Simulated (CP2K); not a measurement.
**SiHF3 (SMILES F[SiH](F)F): MP2/def2-SVPD**

What is the energy change on altering one bond length of SiHF3 at MP2/def2-SVPD? 

The results are computed with CP2K 2026.2.

### Step 1. The molecule

The species is SiHF3 (5 atoms), meant as a singlet with charge 0. As SMILES, `F[SiH](F)F`. Geometry: relaxed at PBE0-D4/def2-TZVP.

Bond lengths: F1–Si2 1.573 Å, Si2–F3 1.573 Å, Si2–F4 1.573 Å, Si2–H5 1.461 Å. Angles: F1–Si2–F3 108.3°, F1–Si2–F4 108.3°, F3–Si2–F4 108.3°, F1–Si2–H5 110.7°, F3–Si2–H5 110.7°, F4–Si2–H5 110.7°.

### Step 2. The energy at MP2/def2-SVPD

Contents of calc.inp:

```
&GLOBAL
    PROJECT calc
    RUN_TYPE ENERGY
    PRINT_LEVEL MEDIUM
&END GLOBAL

&FORCE_EVAL
    METHOD QS
    &DFT
        BASIS_SET_FILE_NAME ./def2_svpd.basis
        POTENTIAL_FILE_NAME POTENTIAL
        &QS
            METHOD GAPW
            EPS_DEFAULT 1.0E-10
        &END QS
        &MGRID
            CUTOFF 280
            REL_CUTOFF 50
            NGRIDS 4
        &END MGRID
        &POISSON
            PERIODIC NONE
            POISSON_SOLVER MULTIPOLE
        &END POISSON
        &SCF
            SCF_GUESS ATOMIC
            EPS_SCF 1.0E-07
            MAX_SCF 100
            ADDED_MOS 3
            &DIAGONALIZATION
                ALGORITHM STANDARD
            &END DIAGONALIZATION
            &MIXING
                METHOD DIRECT_P_MIXING
                ALPHA 0.4
            &END MIXING
        &END SCF
        &XC
            &XC_FUNCTIONAL NONE
            &END XC_FUNCTIONAL
            &HF
                FRACTION 1
                &SCREENING
                    EPS_SCHWARZ 1.0E-10
                &END SCREENING
                &MEMORY
                    MAX_MEMORY 1050
                &END MEMORY
            &END HF
            &WF_CORRELATION
                &MP2
                    METHOD DIRECT_CANONICAL
                &END MP2
                MEMORY 900
            &END WF_CORRELATION
        &END XC
        &PRINT
            &MOMENTS
                PERIODIC F
                REFERENCE COM
                MAX_MOMENT 1
            &END MOMENTS
            &MO ON
                ENERGIES T
                OCCUPATION_NUMBERS T
                NDIGITS 6
                &EACH
                    QS_SCF 0
                &END EACH
                ADD_LAST NUMERIC
            &END MO
            &LOWDIN ON
            &END LOWDIN
            &HIRSHFELD OFF
            &END HIRSHFELD
        &END PRINT
    &END DFT
    &SUBSYS
        &CELL
            ABC 10.7 11.1 10.9
            PERIODIC NONE
        &END CELL
        &COORD
            F     -0.447100    -0.082200     1.491300
            Si     0.040700     0.001700    -0.001800
            F     -0.597100     1.281400    -0.657200
            F     -0.495900    -1.263300    -0.767200
            H      1.499400     0.062400    -0.065100
        &END COORD
        &TOPOLOGY
            &CENTER_COORDINATES
            &END CENTER_COORDINATES
        &END TOPOLOGY
        &KIND F
            BASIS_SET def2-SVPD
            POTENTIAL ALL
            LEBEDEV_GRID 194
            RADIAL_GRID 100
        &END KIND
        &KIND Si
            BASIS_SET def2-SVPD
            POTENTIAL ALL
            LEBEDEV_GRID 194
            RADIAL_GRID 100
        &END KIND
        &KIND H
            BASIS_SET def2-SVPD
            POTENTIAL ALL
            LEBEDEV_GRID 194
            RADIAL_GRID 100
        &END KIND
    &END SUBSYS
&END FORCE_EVAL
```

Launch:

```
$ OMP_NUM_THREADS=1 cp2k.psmp -i calc.inp -o calc.out
```

Output:

```text
CP2K| version string:                                       CP2K version 2026.2
[...]
 GLOBAL| Method name                                                        CP2K
[...]
 GLOBAL| Run type                                                         ENERGY
[...]
 DFT| Spin restricted Kohn-Sham (RKS) calculation                            RKS
 DFT| Multiplicity                                                             1
[...]
 DFT| Charge                                                                   0
[...]
 QS| Method:                                                                GAPW
[...]
 QS| Density cutoff [a.u.]:                                                140.0
[...]
 QS| Relative density cutoff [a.u.]:                                        25.0
[...]
                             - Atoms:                                          5
[...]
                             - Spherical basis functions:                    101
[...]
 Number of electrons:                                                         42
[...]
     1 P_Mix/Diag. 0.40E+00    3.8     0.85612544      -587.9470301221 -5.88E+02
[...]
    17 DIIS/Diag.  0.47E-07    0.6     0.00000004      -587.7105810082 -1.82E-12
  *** SCF run converged in    17 steps ***
[...]
  Overlap energy of the core charge distribution:               0.00000023985410
  Self energy of the core charge distribution:               -440.76105025799143
  Core Hamiltonian energy:                                   -175.01558107115275
  Hartree energy:                                              84.96746945694490
  Exchange-correlation energy:                                  0.00000000000000
  Hartree-Fock Exchange energy:                               -51.10829916882484
[...]
                     Mulliken Population Analysis
 #  Atom  Element  Kind  Atomic population                           Net charge
       1     F        1          9.770399                             -0.770399
       2     Si       2         11.404934                              2.595066
       3     F        1          9.770369                             -0.770369
       4     F        1          9.770353                             -0.770353
       5     H        3          1.283945                             -0.283945
 # Total charge                             42.000000                 -0.000000
[...]
  Dipole moment [Debye]
    X=  0.1595389E+01 Y=  0.6644702E-01 Z= -0.6956473E-01  Total=      1.5982867
[...]
 ENERGY| Total FORCE_EVAL ( QS ) energy [hartree]           -588.410662796098450
[...]
```

Run time: 18 s. Hardware: 1 thread of Arm Neoverse V1, shared host; peak memory 0.7 GiB.

### Step 3. The distorted shape

Contents of mol.inp:

```
&GLOBAL
  PROJECT_NAME mol
  RUN_TYPE ENERGY
  PRINT_LEVEL MEDIUM
&END GLOBAL

&FORCE_EVAL
  METHOD QS
  &DFT
    BASIS_SET_FILE_NAME ./def2_svpd.basis
    POTENTIAL_FILE_NAME POTENTIAL
    CHARGE 0
    MULTIPLICITY 1
    # Quickstep
    &QS
      METHOD GAPW
      EPS_DEFAULT 1.0E-10
    &END QS
    # plane-wave cutoff in Ry
    &MGRID
      CUTOFF 280
      REL_CUTOFF 50
      NGRIDS 4
    &END MGRID
    &POISSON
      PERIODIC NONE
      POISSON_SOLVER MULTIPOLE
    &END POISSON
    # SCF settings
    &SCF
      SCF_GUESS ATOMIC
      EPS_SCF 1.0E-07
      MAX_SCF 150
      ADDED_MOS 5
      &DIAGONALIZATION
        ALGORITHM STANDARD
      &END DIAGONALIZATION
      &MIXING
        METHOD DIRECT_P_MIXING
        ALPHA 0.4
      &END MIXING
    &END SCF
    # exchange and correlation
    &XC
      &XC_FUNCTIONAL NONE
      &END XC_FUNCTIONAL
      # exact exchange
      &HF
        FRACTION 1
        &SCREENING
          EPS_SCHWARZ 1.0E-10
          SCREEN_ON_INITIAL_P F
        &END SCREENING
        &INTERACTION_POTENTIAL
          POTENTIAL_TYPE COULOMB
        &END INTERACTION_POTENTIAL
        &MEMORY
          MAX_MEMORY 1050
        &END MEMORY
      &END HF
      &WF_CORRELATION
        &MP2
          METHOD DIRECT_CANONICAL
        &END MP2
        MEMORY 900
      &END WF_CORRELATION
    &END XC
    # extra output
    &PRINT
      &MOMENTS
        PERIODIC F
        REFERENCE COM
        MAX_MOMENT 1
      &END MOMENTS
      &MO ON
        ENERGIES T
        OCCUPATION_NUMBERS T
        NDIGITS 6
        &EACH
          QS_SCF 0
        &END EACH
        ADD_LAST NUMERIC
      &END MO
      &LOWDIN ON
      &END LOWDIN
      &HIRSHFELD OFF
      &END HIRSHFELD
    &END PRINT
  &END DFT
  # atoms, cell and kinds
  &SUBSYS
    # box in angstrom
    &CELL
      ABC [angstrom] 11.2 12.7 11.8
      PERIODIC NONE
    &END CELL
    &COORD
      F      0.196830     1.435823     2.409794
      Si     0.684630     1.519723     0.916694
      F      0.046830     2.799423     0.261294
      F     -0.495900    -1.263300    -0.767200
      H      2.143330     1.580423     0.853394
    &END COORD
    &TOPOLOGY
      &CENTER_COORDINATES
      &END CENTER_COORDINATES
    &END TOPOLOGY
    &KIND F
      BASIS_SET def2-SVPD
      POTENTIAL ALL
      LEBEDEV_GRID 194
      RADIAL_GRID 100
    &END KIND
    &KIND Si
      BASIS_SET def2-SVPD
      POTENTIAL ALL
      LEBEDEV_GRID 194
      RADIAL_GRID 100
    &END KIND
    &KIND H
      BASIS_SET def2-SVPD
      POTENTIAL ALL
      LEBEDEV_GRID 194
      RADIAL_GRID 100
    &END KIND
  &END SUBSYS
&END FORCE_EVAL
```

Launch:

```
$ OMP_NUM_THREADS=1 cp2k.psmp -i mol.inp > mol.out 2>&1
```

Output:

```text
CP2K| version string:                                       CP2K version 2026.2
[...]
 GLOBAL| Method name                                                        CP2K
[...]
 GLOBAL| Run type                                                         ENERGY
[...]
 DFT| Spin restricted Kohn-Sham (RKS) calculation                            RKS
 DFT| Multiplicity                                                             1
[...]
 DFT| Charge                                                                   0
[...]
 QS| Method:                                                                GAPW
[...]
 QS| Density cutoff [a.u.]:                                                140.0
[...]
 QS| Relative density cutoff [a.u.]:                                        25.0
[...]
                             - Atoms:                                          5
[...]
                             - Spherical basis functions:                    101
[...]
 Number of electrons:                                                         42
[...]
     1 P_Mix/Diag. 0.40E+00    3.7     0.78086657      -587.2814893962 -5.87E+02
[...]
    26 DIIS/Diag.  0.20E-06    0.6     0.00000007      -587.4217808748  1.14E-13
  *** SCF run converged in    26 steps ***
[...]
  Overlap energy of the core charge distribution:               0.00000017854362
  Self energy of the core charge distribution:               -440.76105025799143
  Core Hamiltonian energy:                                   -175.66693987460113
  Hartree energy:                                              85.82755990584317
  Exchange-correlation energy:                                  0.00000000000000
  Hartree-Fock Exchange energy:                               -50.83594537248962
[...]
                     Mulliken Population Analysis
 #  Atom  Element  Kind  Atomic population                           Net charge
       1     F        1          9.669796                             -0.669796
       2     Si       2         11.761785                              2.238215
       3     F        1          9.669434                             -0.669434
       4     F        1          9.815460                             -0.815460
       5     H        3          1.083524                             -0.083524
 # Total charge                             42.000000                 -0.000000
[...]
  Dipole moment [Debye]
    X=  0.5312255E+01 Y=  0.8286795E+01 Z=  0.4894682E+01  Total=     10.9931315
[...]
 ENERGY| Total FORCE_EVAL ( QS ) energy [hartree]           -588.160252731974879
[...]
```

Run time: 24 s. Hardware: 1 thread of Arm Neoverse V1, shared host; peak memory 0.78 GiB.

### Step 4. Summary of results

Level: MP2/def2-SVPD.

| quantity | value |
| --- | --- |
| first shape: total energy | -588.41066 Eh |
| first shape: dipole moment (of the density that the program reports) | 1.60 D |
| first shape: HOMO energy (Hartree–Fock orbitals) | -15.42 eV |
| first shape: LUMO energy (Hartree–Fock orbitals) | 2.40 eV |
| first shape: HOMO–LUMO gap (Hartree–Fock orbitals) | 17.82 eV |
| first shape: correlation energy | -700.1 mEh |
| distorted shape: total energy | -588.16025 Eh |
| distorted shape: dipole moment (of the density that the program reports) | 10.99 D |
| distorted shape: HOMO energy (Hartree–Fock orbitals) | -10.67 eV |
| distorted shape: LUMO energy (Hartree–Fock orbitals) | -3.09 eV |
| distorted shape: HOMO–LUMO gap (Hartree–Fock orbitals) | 7.57 eV |
| distorted shape: correlation energy | -738.5 mEh |
| energy change with the Si2–F4 bond stretched from 1.573 to 3.460 Å | 6.814 eV |

In words: One bond (distorted shape) is far stretched, which a spin-restricted single reference describes badly; perturbation theory on it can break down and give far too much correlation. With the Si2–F4 bond stretched from 1.573 to 3.460 Å the energy rises by 6.81 eV (157 kcal/mol). The first shape isn't relaxed at this level, so the change isn't measured from a minimum. A restricted reference can't describe the breaking bond well at this length.
